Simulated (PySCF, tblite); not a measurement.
# C₄H₁₁BrO₂Si₂: geometry, infrared bands and NMR shifts

Wanted: the infrared bands and NMR shifts of C₄H₁₁BrO₂Si₂ (`O=C(O)C[C@H]([SiH3])[SiH2]CBr`), by calculation.

The runs use tblite 0.8.0 and PySCF 2.14.0, with density-fitted response routines of our own; the level of theory stands in each step. All values are computed, except where a source is named. Atoms count from 0, in the outputs and in this text.

## Step 1: The molecule as given

20 atoms, charge 0, multiplicity 1; geometry from: force field or distance geometry start.

Bonds of the start (Å): O0–C1 1.22, C1–O2 1.33, C1–C3 1.51, C3–C4 1.53, C4–Si5 1.88, C4–Si6 1.90, Si6–C7 1.84, C7–Br8 1.95, O2–H9 0.99, C3–H10 1.11, C3–H11 1.10, C4–H12 1.10, Si5–H13 1.48, Si5–H14 1.49, Si5–H15 1.47, Si6–H16 1.48, Si6–H17 1.48, C7–H18 1.09, C7–H19 1.10.

## Step 2: Geometry optimisation with GFN2-xTB

Job settings and geometry (Å):

```
{"job": {"kind": "relax", "xc": "GFN2-xTB", "basis": "xTB"}, "charge": 0, "multiplicity": 1}
O     -1.683200    -1.196100    -1.379800
C     -1.912800    -0.441400    -0.449800
O     -2.903700     0.441000    -0.470900
C     -1.101900    -0.366600     0.826500
C      0.208700     0.425400     0.749500
Si     0.021000     2.261600     0.387200
Si     1.480000    -0.150900    -0.533500
C      1.755000    -1.969100    -0.479600
Br     2.435000    -2.513400     1.264500
H     -3.341200     0.307400    -1.343600
H     -0.901400    -1.411900     1.134900
H     -1.747900     0.031900     1.627600
H      0.688600     0.349200     1.733700
H     -0.876600     2.849700     1.403400
H      1.324600     2.977600     0.490100
H     -0.576300     2.488100    -0.937500
H      1.029200     0.230100    -1.889600
H      2.766600     0.544800    -0.298000
H      2.494600    -2.301500    -1.204800
H      0.836500    -2.545100    -0.633500
```

Started as:

```sh
OMP_NUM_THREADS=1 python probes_run.py task.json out
```

The driver reads the jobs from task.json and runs them one after another.

The program printed:

```text
step      E/eV     max force
  0    -811.99023    1.577
  1    -812.07984    1.262
  2    -812.10262    0.792
  3    -812.11898    0.336
  4    -812.13682    0.481
  5    -812.15154    0.505
  6    -812.16501    0.319
  7    -812.17423    0.282
  8    -812.18127    0.185
  9    -812.18630    0.199
 10    -812.19082    0.165
 11    -812.19613    0.230
 12    -812.20279    0.241
 13    -812.20980    0.243
 14    -812.21648    0.204
 15    -812.22318    0.273
 16    -812.22959    0.300
 17    -812.23456    0.230
 18    -812.23802    0.125
 19    -812.24115    0.141
 20    -812.24548    0.178
 21    -812.25135    0.192
 22    -812.25700    0.173
 23    -812.26081    0.125
 24    -812.26356    0.115
 25    -812.26631    0.113
 26    -812.26905    0.162
 27    -812.27145    0.114
 28    -812.27329    0.126
 29    -812.27473    0.089
 30    -812.27594    0.086
 31    -812.27715    0.093
 32    -812.27837    0.072
 33    -812.27964    0.083
 34    -812.28090    0.087
 35    -812.28192    0.077
 36    -812.28283    0.068
 37    -812.28385    0.085
 38    -812.28501    0.094
 39    -812.28613    0.093
 40    -812.28712    0.078
 41    -812.28812    0.078
 42    -812.28917    0.083
 43    -812.29015    0.079
 44    -812.29098    0.073
 45    -812.29184    0.080
 46    -812.29299    0.081
 47    -812.29453    0.116
 48    -812.29612    0.166
 49    -812.29771    0.098
 50    -812.29922    0.112
 51    -812.30109    0.096
 52    -812.30311    0.116
 53    -812.30503    0.081
 54    -812.30628    0.101
 55    -812.30765    0.188
 56    -812.30925    0.128
 57    -812.31362    0.138
 58    -812.31531    0.089
 59    -812.31724    0.093
 60    -812.31934    0.122
 61    -812.32162    0.124
 62    -812.32366    0.092
 63    -812.32493    0.105
 64    -812.32585    0.081
 65    -812.32674    0.075
 66    -812.32884    0.107
 67    -812.33016    0.114
 68    -812.33170    0.113
 69    -812.33300    0.090
 70    -812.33466    0.094
 71    -812.33642    0.108
 72    -812.33779    0.104
 73    -812.33863    0.169
 74    -812.33967    0.134
 75    -812.34094    0.062
 76    -812.34177    0.061
 77    -812.34260    0.055
 78    -812.34324    0.078
 79    -812.34406    0.082
 80    -812.34505    0.068
 81    -812.34582    0.077
 82    -812.34624    0.047
 83    -812.34659    0.084
 84    -812.34707    0.059
 85    -812.34793    0.062
 86    -812.34863    0.055
 87    -812.34915    0.049
 88    -812.34954    0.055
 89    -812.34998    0.046
 90    -812.35048    0.058
 91    -812.35100    0.049
 92    -812.35144    0.048
 93    -812.35178    0.042
 94    -812.35204    0.034
 95    -812.35229    0.040
 96    -812.35253    0.038
 97    -812.35273    0.027
 98    -812.35285    0.020
 99    -812.35294    0.022
100    -812.35303    0.028
101    -812.35315    0.026
102    -812.35326    0.022
103    -812.35334    0.016
104    -812.35338    0.011
105    -812.35341    0.014
106    -812.35345    0.015
107    -812.35350    0.019
108    -812.35356    0.020
109    -812.35361    0.018
110    -812.35364    0.012
111    -812.35367    0.011
112    -812.35370    0.013
113    -812.35374    0.015
114    -812.35378    0.014
115    -812.35382    0.016
116    -812.35385    0.015
117    -812.35389    0.013
118    -812.35392    0.012
119    -812.35397    0.013
120    -812.35403    0.019
121    -812.35410    0.021
122    -812.35415    0.016
123    -812.35419    0.012
124    -812.35421    0.011
125    -812.35424    0.013
126    -812.35428    0.017
127    -812.35433    0.016
128    -812.35437    0.016
129    -812.35440    0.016
130    -812.35443    0.014
131    -812.35445    0.010
132    -812.35447    0.013
133    -812.35449    0.016
134    -812.35451    0.017
135    -812.35454    0.013
136    -812.35456    0.007
```

Relaxation path: (not every step is listed)

```csv
step,energy from step 0 (eV),largest force (eV/Å)
0,0.0000,1.5766
1,-0.0896,1.2616
2,-0.1124,0.7924
3,-0.1287,0.3359
4,-0.1466,0.4808
5,-0.1613,0.5052
6,-0.1748,0.3188
7,-0.1840,0.2819
8,-0.1910,0.1854
20,-0.2553,0.1778
32,-0.2881,0.0719
44,-0.3007,0.0725
56,-0.3190,0.1284
68,-0.3415,0.1125
80,-0.3548,0.0681
92,-0.3612,0.0484
104,-0.3632,0.0110
116,-0.3636,0.0146
128,-0.3641,0.0161
131,-0.3642,0.0103
132,-0.3642,0.0129
133,-0.3643,0.0157
134,-0.3643,0.0168
135,-0.3643,0.0126
136,-0.3643,0.0073
```

Distances of close pairs at the start and the end, largest changes first:

```csv
bond,before (Å),after (Å),change (Å)
Si6–C7,1.840,1.912,+0.073
Si5–H14,1.491,1.460,-0.031
C4–Si5,1.881,1.904,+0.023
C1–C3,1.514,1.493,-0.021
Si6–H16,1.479,1.458,-0.021
C4–Si6,1.896,1.911,+0.015
O2–H9,0.985,0.971,-0.014
C3–H10,1.108,1.096,-0.012
```

The final coordinates are the input of the step that follows.

## Step 3: Infrared spectrum with GFN2-xTB

Job settings and geometry (Å):

```
{"job": {"kind": "ir", "xc": "GFN2-xTB", "basis": "xTB"}, "charge": 0, "multiplicity": 1}
O     -0.996747    -0.497636    -1.447985
C     -1.621818    -0.401264    -0.417173
O     -2.946020    -0.509327    -0.378345
C     -0.989357    -0.169779     0.915655
C      0.323254     0.594639     0.754932
Si    -0.005308     2.443922     0.444687
Si     1.457319    -0.121849    -0.606487
C      1.431358    -2.034076    -0.625299
Br     1.677360    -2.712107     1.183484
H     -3.309243    -0.675423    -1.263841
H     -0.804589    -1.158021     1.352482
H     -1.701986     0.339787     1.566995
H      0.863374     0.510722     1.702128
H     -0.820344     2.957634     1.551121
H      1.266844     3.156416     0.372837
H     -0.749965     2.613673    -0.803049
H      1.342990     0.369212    -1.975041
H      2.820029     0.201747    -0.132824
H      2.253877    -2.435742    -1.208741
H      0.503822    -2.461850    -0.988575
```

The program printed:

```text
mode    cm-1     km/mol
  1      33.0      1.50
  2      55.6      1.24
  3      63.7      2.58
  4      87.1      2.73
  5     110.8      2.26
  6     128.8     15.96
  7     135.2      1.88
  8     164.4      9.86
  9     222.6      2.24
 10     279.2      1.81
 11     332.5      8.09
 12     442.7     40.02
 13     507.7      8.33
 14     511.3     33.06
 15     519.0     35.14
 16     536.0     18.44
 17     570.9     19.56
 18     615.4     23.42
 19     641.2     64.79
 20     675.8     94.38
 21     676.3    122.23
 22     707.1    113.11
 23     740.4     38.65
 24     764.6    165.11
 25     769.6    146.77
 26     787.5    371.97
 27     795.0    433.84
 28     805.8     97.94
 29     848.4    225.12
 30     893.6     12.52
 31     963.6     10.10
 32    1074.6     43.48
 33    1086.9      2.79
 34    1090.5     60.98
 35    1134.3    240.18
 36    1150.8     53.96
 37    1182.6      7.51
 38    1206.5     12.17
 39    1243.8     72.81
 40    1330.9    144.07
 41    1439.8     14.90
 42    1449.4     24.87
 43    1747.9    373.74
 44    2159.0    277.55
 45    2235.9    302.12
 46    2271.3    226.09
 47    2297.7    301.27
 48    2315.5    329.40
 49    2922.2      5.65
 50    2939.4     30.22
 51    2978.3     17.29
 52    3025.2     10.70
 53    3041.6      9.76
 54    3425.5     40.00
```

The strongest bands and the atoms that carry them (share of the mass-weighted mode):

```csv
cm⁻¹,km/mol,atoms
788,372.0,"H14 30 %, H15 30 %, H13 19 %, Si5 11 %"
795,433.8,"H15 43 %, H13 40 %"
1134,240.2,"H9 30 %, O2 29 %"
1748,373.7,"C1 63 %, O0 34 %"
2159,277.6,H17 95 %
2236,302.1,H13 95 %
2298,301.3,H14 96 %
2316,329.4,H16 94 %
```

## Step 4: Nuclear shieldings: PBE0/pcSseg-1

The job, as its differences from that of step 3:

```diff
@@ -1,2 +1,2 @@
-{"job": {"kind": "ir", "xc": "GFN2-xTB", "basis": "xTB"}, "charge": 0, "multiplicity": 1}
+{"job": {"kind": "nmr", "xc": "PBE0", "basis": "pcSseg-1"}, "charge": 0, "multiplicity": 1}
 O     -0.996747    -0.497636    -1.447985
```

Level: GIAO PBE0/pcSseg-1 NMR shielding, non-relativistic, gas phase.

The program printed:

```text
coarse grid: 78432 points
cycle   1  E = -3461.2742632140  dE = -1.701e-01  |g| = 1.135e+00  |ddm| = 4.091e+00
cycle   2  E = -3460.9925742363  dE =  2.817e-01  |g| = 1.581e+00  |ddm| = 1.659e+00
cycle   3  E = -3461.4089504241  dE = -4.164e-01  |g| = 4.048e-01  |ddm| = 1.312e+00
cycle   4  E = -3461.4347275216  dE = -2.578e-02  |g| = 1.490e-01  |ddm| = 3.372e-01
cycle   5  E = -3461.4384700997  dE = -3.743e-03  |g| = 2.779e-02  |ddm| = 9.549e-02
cycle   6  E = -3461.4385781763  dE = -1.081e-04  |g| = 7.134e-03  |ddm| = 1.969e-02
cycle   7  E = -3461.4385885938  dE = -1.042e-05  |g| = 2.129e-03  |ddm| = 8.434e-03
cycle   8  E = -3461.4385896547  dE = -1.061e-06  |g| = 5.290e-04  |ddm| = 2.380e-03
final grid: 163272 points
cycle   9  E = -3461.4386006259  dE = -6.104e-08  |g| = 7.629e-04  |ddm| = 3.298e-03
cycle  10  E = -3461.4386004336  dE =  1.923e-07  |g| = 1.224e-03  |ddm| = 1.670e-03
cycle  11  E = -3461.4386007539  dE = -3.203e-07  |g| = 1.958e-04  |ddm| = 1.003e-03
cycle  12  E = -3461.4386007609  dE = -6.929e-09  |g| = 2.371e-05  |ddm| = 1.552e-04
cycle  13  E = -3461.4386007610  dE = -1.164e-10  |g| = 7.103e-06  |ddm| = 2.749e-05
converged SCF energy = -3461.4386007610

GIAO shielding tensors (ppm)
atom      isotropic    diamagn.    paramagn.     s11        s22        s33       span
  0 O      -88.806     407.196    -496.002   -314.812   -218.021    266.414    581.226
  1 C        1.304     254.161    -252.857    -96.750     26.231     74.431    171.180
  2 O      121.558     389.364    -267.806    -29.655    156.364    237.965    267.621
  3 C      153.855     251.748     -97.893    137.825    150.159    173.580     35.755
  4 C      186.128     256.454     -70.326    168.351    188.000    202.034     33.683
  5 Si     417.902     880.125    -462.223    379.184    402.860    471.661     92.477
  6 Si     388.296     878.841    -490.545    340.012    391.749    433.127     93.115
  7 C      160.794     252.048     -91.254    139.354    153.231    189.798     50.444
  8 Br    2473.156    3123.366    -650.210   2154.258   2221.622   3043.587    889.329
  9 H       25.214      30.232      -5.018     19.472     21.822     34.348     14.876
 10 H       28.094      30.496      -2.402     21.823     29.387     33.071     11.248
 11 H       29.188      31.637      -2.449     24.523     27.944     35.098     10.574
 12 H       30.700      32.293      -1.593     25.616     29.209     37.275     11.659
 13 H       27.810      29.089      -1.279     24.139     25.418     33.874      9.735
 14 H       27.739      28.874      -1.135     23.619     25.821     33.778     10.159
 15 H       28.006      29.367      -1.360     24.150     27.215     32.653      8.504
 16 H       26.914      29.688      -2.774     23.652     24.670     32.421      8.770
 17 H       27.454      29.535      -2.081     23.406     26.052     32.905      9.499
 18 H       28.837      28.894      -0.057     21.405     27.501     37.604     16.199
 19 H       28.934      31.518      -2.584     23.976     26.535     36.290     12.314
```

Run time: 2.7 min. Hardware: 1 thread of Intel Xeon at 2.50GHz, shared host; peak memory 1.2 GiB.

Shifts follow as δ = σ(reference) − σ, with reference shieldings (ppm) from runs at the same level and on the same kind of geometry: ¹H TMS 31.72, ¹³C TMS 186.9, ²⁹Si TMS 349.2, ¹⁷O H2O 336.1, ⁷⁹Br HBr 2622. The references are single molecules in the gas phase, so shifts against H2O, NH3, PH3, H3PO4 or CFCl3 are not on the usual liquid scales and can be off by tens of ppm. Atoms listed in one row are averaged.

```csv
atoms,environment,σ (ppm),δ (ppm),δ scaled to CDCl3
C1,carboxylic acid carbon,1.3,185.6,179.3
C3,sp3 CH2 α to a carbonyl,153.9,33.1,30.4
C7,sp3 CH2 bonded to Br and Si,160.8,26.1,8.7
C4,sp3 CH bonded to 2 Si,186.1,0.8,-1.1
H9,hydrogen on an acid hydroxyl oxygen,25.21,6.50,–
H16,hydrogen on a silicon bonded to 2 C,26.91,4.80,–
H17,hydrogen on a silicon bonded to 2 C,27.45,4.26,–
"H13, H14, H15",hydrogen on a silicon bonded to C,27.85,3.87,–
H10,hydrogen on an sp3 CH2 α to a carbonyl,28.09,3.62,3.52
H18,hydrogen on an sp3 CH2 bonded to Br and Si,28.84,2.88,2.82
H19,hydrogen on an sp3 CH2 bonded to Br and Si,28.93,2.78,2.73
H11,hydrogen on an sp3 CH2 α to a carbonyl,29.19,2.53,2.49
H12,hydrogen on an sp3 CH bonded to 2 Si,30.70,1.02,1.06
O0,carbonyl oxygen,-88.8,424.9,–
O2,acid hydroxyl oxygen,121.6,214.5,–
Si6,"silicon bonded to 2 C, 2 H",388.3,-39.1,–
Si5,"silicon bonded to C, 3 H",417.9,-68.7,–
Br8,bromine bonded to C,2473,149,–
```

The scaled column applies a straight-line fit of computed shieldings to shifts measured in CDCl3, with any fitted terms for Cl, Br or S neighbours (root-mean-square error 0.16 ppm for H, 1.9 ppm for C).

Charges from the same density, by scheme (e):

```csv
atoms,Mulliken,IAO,Hirshfeld,ESP fit
O0,-0.44,-0.47,-0.21,-0.53
C1,0.47,0.54,0.23,0.69
O2,-0.35,-0.46,-0.16,-0.61
C3,-0.21,-0.30,-0.08,-0.06
C4,-0.82,-0.64,-0.19,-0.39
Si5,0.50,0.59,0.30,0.32
Si6,0.75,0.76,0.29,0.59
C7,-0.49,-0.57,-0.14,-0.61
Br8,-0.20,-0.07,-0.04,-0.10
```

Mayer bond orders: O0–C1 1.84, C1–O2 1.17, C1–C3 0.98, C3–C4 1.01, C4–Si5 0.89, C4–Si6 0.86, Si6–C7 0.82, C7–Br8 0.98.

## Step 5: Results

| quantity | value |
| --- | --- |
| strongest single infrared mode (GFN2-xTB) | 795 cm⁻¹, 434 km/mol |
| zero-point energy (GFN2-xTB) | 86.0 kcal/mol |
| ¹³C shifts against TMS (PBE0/pcSseg-1) | 185.6, 33.1, 26.1, 0.8 ppm |
| ¹H shifts against TMS (PBE0/pcSseg-1, means over atoms taken as alike) | 6.50, 4.80, 4.26, 3.87, 3.62, 2.88, 2.78, 2.53, 1.02 ppm |
| ¹⁷O shifts against H2O (PBE0/pcSseg-1) | 424.9, 214.5 ppm |
| ²⁹Si shifts against TMS (PBE0/pcSseg-1) | -39.1, -68.7 ppm |
| ⁷⁹Br shifts against HBr (PBE0/pcSseg-1) | 149 ppm |

**Reading.** Relaxing lowered the energy by 0.364 eV in 136 steps; the close pair that moved most is Si6–C7, from 1.840 to 1.912 Å. All 54 modes are real, so the xTB geometry is a minimum. The strongest single mode, at 795 cm⁻¹, moves mainly H15 and H13. GFN2-xTB is a fitted tight-binding method: band positions and strengths are rough. Its intensities can rank the bands wrongly. C7 stands next to heavy halogen, whose spin-orbit shielding this run leaves out, so the computed shift lies too far downfield, most of all for carbon beside Br or I. At PBE0/pcSseg-1: The widest tensor belongs to Br8: span 889 ppm, with a paramagnetic part of -650 ppm. Spin-orbit coupling is left out, which matters for shieldings and couplings at and beside the heavy atoms.
